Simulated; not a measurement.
# CaTl: the cost of one run

Computed with an electronic-structure code (DFT PBE, scalar-relativistic, plane waves, PAW, unless a step's input says otherwise).

**1. The structure to begin with**

The structure is cubic, space group Pm-3m (No. 221). The conventional cell has a = 3.847 Å, b = 3.847 Å, c = 3.847 Å, α = 90.00°, β = 90.00°, γ = 90.00°. Around Ca (site symmetry m-3m) lie 8 Tl at 3.33 Å. Tl (site symmetry m-3m) has 8 Ca at 3.33 Å as nearest neighbours.

Structure file:

```cif
data_structure
_symmetry_space_group_name_H-M 'P 1'
_symmetry_Int_Tables_number 1
_cell_length_a 7.6940
_cell_length_b 7.6940
_cell_length_c 7.6940
_cell_angle_alpha 90.000
_cell_angle_beta 90.000
_cell_angle_gamma 90.000
_cell_volume 455.47
loop_
_atom_site_label
_atom_site_type_symbol
_atom_site_fract_x
_atom_site_fract_y
_atom_site_fract_z
_atom_site_occupancy
Ca1 Ca 0.00000 0.50000 0.50000 1
Ca2 Ca 0.50000 0.50000 0.50000 1
Ca3 Ca 0.00000 0.50000 0.00000 1
Ca4 Ca 0.50000 0.50000 0.00000 1
Ca5 Ca 0.00000 0.00000 0.50000 1
Ca6 Ca 0.50000 0.00000 0.50000 1
Ca7 Ca 0.00000 0.00000 0.00000 1
Ca8 Ca 0.50000 0.00000 0.00000 1
Tl1 Tl 0.25000 0.25000 0.25000 1
Tl2 Tl 0.75000 0.25000 0.25000 1
Tl3 Tl 0.25000 0.25000 0.75000 1
Tl4 Tl 0.75000 0.25000 0.75000 1
Tl5 Tl 0.25000 0.75000 0.25000 1
Tl6 Tl 0.75000 0.75000 0.25000 1
Tl7 Tl 0.25000 0.75000 0.75000 1
Tl8 Tl 0.75000 0.75000 0.75000 1
```

No relaxation comes first: the listed cell is the starting point.

**2. Reference: the perfect supercell**

Input file input.yaml:

```yaml
crystal:
  lattice:
    - [0.0, 0.0, 7.694]
    - [-7.694, 0.0, 0.0]
    - [0.0, -7.694, 0.0]
  atoms:
    - { symbol: Ca, position: [0.0, 0.5, 0.5] }
    - { symbol: Ca, position: [0.5, 0.5, 0.5] }
    - { symbol: Ca, position: [0.0, 0.5, 0.0] }
    - { symbol: Ca, position: [0.5, 0.5, 0.0] }
    - { symbol: Ca, position: [0.0, 0.0, 0.5] }
    - { symbol: Ca, position: [0.5, 0.0, 0.5] }
    - { symbol: Ca, position: [0.0, 0.0, 0.0] }
    - { symbol: Ca, position: [0.5, 0.0, 0.0] }
    - { symbol: Tl, position: [0.25, 0.25, 0.25] }
    - { symbol: Tl, position: [0.75, 0.25, 0.25] }
    - { symbol: Tl, position: [0.25, 0.25, 0.75] }
    - { symbol: Tl, position: [0.75, 0.25, 0.75] }
    - { symbol: Tl, position: [0.25, 0.75, 0.25] }
    - { symbol: Tl, position: [0.75, 0.75, 0.25] }
    - { symbol: Tl, position: [0.25, 0.75, 0.75] }
    - { symbol: Tl, position: [0.75, 0.75, 0.75] }
  symmetry: { detect: false }
basis:
  ecutwfc: 420
kpoints:
  mp_grid: { grid: [2, 2, 2], shift: [0.5, 0.5, 0.5] }
hamiltonian:
  xc: pbe
scf:
  occupations: { method: gaussian, width: 0.1 }
output:
  forces: true
  stress: true
  eigenvalues: true
```

Launch:

```
dft run input.yaml --threads 4 --pin off --max-ram 5120MiB --backend cpu --events-out ev --progress --plain --runs-dir out
```

Q: Estimate wall time and peak memory on 4 threads of Intel Xeon 6975P-C (Granite Rapids), shared host.

About 3.5 s, with a peak of 1.2 GiB.
